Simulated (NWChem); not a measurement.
# [GaF4]− (SMILES [F][Ga-]([F])([F])[F]) at 4 levels

Aim: a comparison of 4 runs (HF/STO-3G, HF/3-21G, B3LYP/6-31G*) of [GaF4]−. 

Program for the calculation: NWChem 7.3.0.

### 1 The molecule

[GaF4]− has 5 atoms, charge -1, and is taken as a singlet. As SMILES, `[F][Ga-]([F])([F])[F]`. Geometry: a GFN2-xTB relaxation, a rough one for these elements and not checked as a minimum.

Bond lengths: Ga1–F2 1.766 Å, Ga1–F3 1.764 Å, Ga1–F4 1.765 Å, Ga1–F5 1.764 Å. Angles: F2–Ga1–F3 109.3°, F2–Ga1–F4 109.6°, F2–Ga1–F5 109.5°, F3–Ga1–F4 109.5°, F3–Ga1–F5 109.6°, F4–Ga1–F5 109.3°.

### 2 Energy and forces at HF/STO-3G (run 1)

Contents of run.nw:

```
start run
memory total 2200 mb
charge -1

geometry units angstrom noautosym nocenter noautoz
Ga     0.000160    -0.000130    -0.000070
F      0.013270    -0.019080     1.765320
F      1.660890     0.011250    -0.595480
F     -0.840540     1.443030    -0.571690
F     -0.833770    -1.435070    -0.598070
end

basis "ao basis" spherical bse
* library STO-3G
end

scf
singlet
rhf
thresh 1e-08
maxiter 80
print medium
end

task scf gradient
```

Started as:

```bash
$ nwchem run.nw > run.out
```

Log:

```text
[...]
  functions       =    38
[...]
  wavefunction    = RHF
[...]
         Total SCF energy =  -2292.963066324386
      One-electron energy =  -4094.738799458775
      Two-electron energy =   1377.903079074793
 Nuclear repulsion energy =    423.872654059596
        Time for solution =      3.8s
[...]
                         RHF ENERGY GRADIENTS
    atom               coordinates                        gradient
                 x          y          z           x          y          z
   1 Ga      0.000302  -0.000246  -0.000132    0.000061  -0.000115  -0.000112
   2 F       0.025077  -0.036056   3.335971    0.000363  -0.000447   0.036633
   3 F       3.138627   0.021259  -1.125294    0.034305   0.000255  -0.012224
   4 F      -1.588390   2.726931  -1.080337   -0.017462   0.029848  -0.011941
   5 F      -1.575597  -2.711889  -1.130188   -0.017267  -0.029542  -0.012356
[...]
```

Run time: 5.1 s. Hardware: 1 thread of Intel Xeon Platinum 8252C at 3.80GHz (Skylake/Cascade Lake), shared host; peak memory 0.1 GiB.

### 3 Energy and gradient at HF/3-21G (run 2)

Contents of job.nw:

```
start job
title "F4Ga gradient"
memory 2200 mb
charge -1
geometry units angstrom noautosym nocenter noautoz
Ga       0.000160      -0.000130      -0.000070
F        0.013270      -0.019080       1.765320
F        1.660890       0.011250      -0.595480
F       -0.840540       1.443030      -0.571690
F       -0.833770      -1.435070      -0.598070
end
basis spherical bse
* library 3-21G
end
scf
thresh 1e-08
maxiter 80
noprint "final vectors analysis"
end
task scf gradient
```

Started as:

```bash
$ nwchem job.nw > job.out
```

Log:

```text
[...]
  functions       =    58
[...]
  wavefunction    = RHF
[...]
         Total SCF energy =  -2309.776599583611
      One-electron energy =  -4093.440027014020
      Two-electron energy =   1359.790773370813
 Nuclear repulsion energy =    423.872654059596
        Time for solution =      2.1s
[...]
                         RHF ENERGY GRADIENTS
    atom               coordinates                        gradient
                 x          y          z           x          y          z
   1 Ga      0.000302  -0.000246  -0.000132    0.000216  -0.000440  -0.000441
   2 F       0.025077  -0.036056   3.335971    0.000369  -0.000397   0.028878
   3 F       3.138627   0.021259  -1.125294    0.026605   0.000228  -0.009400
   4 F      -1.588390   2.726931  -1.080337   -0.013761   0.023389  -0.009467
   5 F      -1.575597  -2.711889  -1.130188   -0.013430  -0.022780  -0.009570
[...]
```

It took 3.3 s on 1 thread of Intel Xeon Platinum 8252C at 3.80GHz (Skylake/Cascade Lake), shared host; peak memory 0.1 GiB.

Run 3 isn't shown in full; the table further down has it.

### 4 Energy and forces at B3LYP/6-31G(d) (Cartesian functions) (run 4)

Contents of mol.nw:

```
start mol
title "F4Ga B3LYP"
memory 2200 mb
charge -1

geometry noautosym nocenter noautoz
  Ga     0.000160    -0.000130    -0.000070
  F      0.013270    -0.019080     1.765320
  F      1.660890     0.011250    -0.595480
  F     -0.840540     1.443030    -0.571690
  F     -0.833770    -1.435070    -0.598070
end

basis cartesian
  * library 6-31G*
end

dft
  xc b3lyp
  mult 1
  grid fine
  convergence energy 1e-08
  maxiter 100
  mulliken
  print medium
end

task dft gradient
```

Started as:

```bash
$ nwchem mol.nw > mol.out
```

Log:

```text
[...]
          Wavefunction type:  closed shell.
          No. of atoms     :     5
          No. of electrons :    68
[...]
          Charge           :    -1
          Spin multiplicity:     1
[...]
          AO basis - number of functions:    95
[...]
              XC Information
              --------------
                         B3LYP Method XC Potential
                     Hartree-Fock (Exact) Exchange  0.200
                        Slater Exchange Functional  0.800 local
                    Becke 1988 Exchange Functional  0.720 non-local
              Lee-Yang-Parr Correlation Functional  0.810
                  VWN I RPA Correlation Functional  0.190 local
[...]
 d= 0,ls=0.0,diis     1  -2323.9263709835 -2.75D+03  3.36D-02  6.36D+00     2.4
[...]
 d= 0,ls=0.0,diis     7  -2324.2453206645 -6.71D-09  5.03D-06  1.56D-07    12.3
         Total DFT energy =    -2324.245320664491
      One electron energy =    -4104.579874408214
           Coulomb energy =     1473.949860553113
    Exchange-Corr. energy =     -117.487960868987
 Nuclear repulsion energy =      423.872654059596
[...]
      Total Density - Mulliken Population Analysis
     ---------------------------------------------
    Atom       Charge   Shell Charges
 -----------   ------   -------------------------------------------------------
    1 Ga  31    30.04   2.00  1.99  6.00  1.95  5.99  0.75  0.95 -0.02  0.24  6.91  2.98  0.31
    2 F    9     9.49   1.99  0.93  3.30  0.99  2.22  0.05
    3 F    9     9.49   1.99  0.93  3.30  0.99  2.22  0.05
    4 F    9     9.49   1.99  0.93  3.30  0.99  2.22  0.05
    5 F    9     9.49   1.99  0.93  3.30  0.99  2.22  0.05
[...]
  wavefunction    = closed shell
                         DFT ENERGY GRADIENTS
    atom               coordinates                        gradient
                 x          y          z           x          y          z
   1 Ga      0.000302  -0.000246  -0.000132    0.000194  -0.000424  -0.000435
   2 F       0.025077  -0.036056   3.335971    0.000022   0.000073  -0.012914
   3 F       3.138627   0.021259  -1.125294   -0.012698  -0.000050   0.004662
   4 F      -1.588390   2.726931  -1.080337    0.006154  -0.010745   0.004101
   5 F      -1.575597  -2.711889  -1.130188    0.006328   0.011146   0.004586
[...]
```

Wall time 17 s (1 thread of Intel Xeon Platinum 8252C at 3.80GHz (Skylake/Cascade Lake), shared host); peak memory 0.12 GiB.

### 5 The series

| run | level | iteration cap | module | energy (Eh) | HOMO energy (eV) | LUMO energy (eV) | HOMO–LUMO gap (eV) | wall time |
| --- | --- | --- | --- | --- | --- | --- | --- | --- |
| 1 | HF/STO-3G | 80 | scf | -2292.963066 | 1.18 | 17.47 | 16.29 | 5.1 s |
| 2 | HF/3-21G | 80 | scf | -2309.776600 | – | – | – | 3.3 s |
| 3 | B3LYP/6-31G* (spherical functions) | 100 | dft | -2324.233471 | -4.25 | 4.89 | 9.14 | 30 s |
| 4 | B3LYP/6-31G* (Cartesian functions) | 100 | dft | -2324.245321 | -4.24 | 4.82 | 9.06 | 17 s |

### 6 Outcome

```
                                                    quantity           value
                                         run 4: total energy  -2324.24532 Eh
                                          run 4: HOMO energy        -4.24 eV
                                          run 4: LUMO energy         4.82 eV
run 4: HOMO–LUMO gap (to an unbound level, set by the basis)         9.06 eV
                             run 4: largest force on an atom      0.700 eV/Å
```

**Reading.** Over runs 1, 3, 4 the HOMO–LUMO gap runs from 9.06 eV (B3LYP/6-31G*) to 16.29 eV (HF/STO-3G). The two ends differ in method and basis. The empty levels of an anion lie above zero and hang on the basis. In run 1 the basis is minimal, so the values are rough. All runs together took 56 s, the longest 30 s.
